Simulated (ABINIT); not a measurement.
PPd2:

```
P Pd
1.0
     3.78878    0.00000    0.00000
    -1.89439    3.28118    0.00000
     0.00000    0.00000    3.89827
P Pd
1 2
Direct
  0.00000 0.00000 0.00000
  0.33333 0.66667 0.00000
  0.66667 0.33333 0.00000
```

The cell was built by a generator and needn't be a form met in nature.

Base run:

| Item | Value |
| --- | --- |
| Program | ABINIT 10.8.3 (patched build) |
| Functional | PBEsol |
| Potentials or basis | PseudoDojo NC SR PBEsol v0.4.1 standard |
| Cutoff | 1007 eV |
| k mesh | 8 × 8 × 8, shifted |
| Occupations | fermi-dirac, width 0.05 eV |
| Spin | no spin polarisation |

Its results: pressure 90.7 GPa.

**Question.** The run is repeated on the same cell with these changes: k mesh from 8 × 8 × 8, shifted to 6 × 6 × 5. What comes out?

**Answer.** Pressure 90.2 GPa.

Caveats: the pressure on the cell as given is tens of GPa; this functional lacks dispersion, which binds the layers, so the pressure and a relaxed spacing across them are unreliable.

Time and hardware: of two timed runs behind this (inputs of 3 atoms), the shorter took 72 s of wall time and the longer 5.5 min, on one thread of Arm Neoverse V2. For example: PBEsol single point, 72 s. The hosts were shared with other jobs.
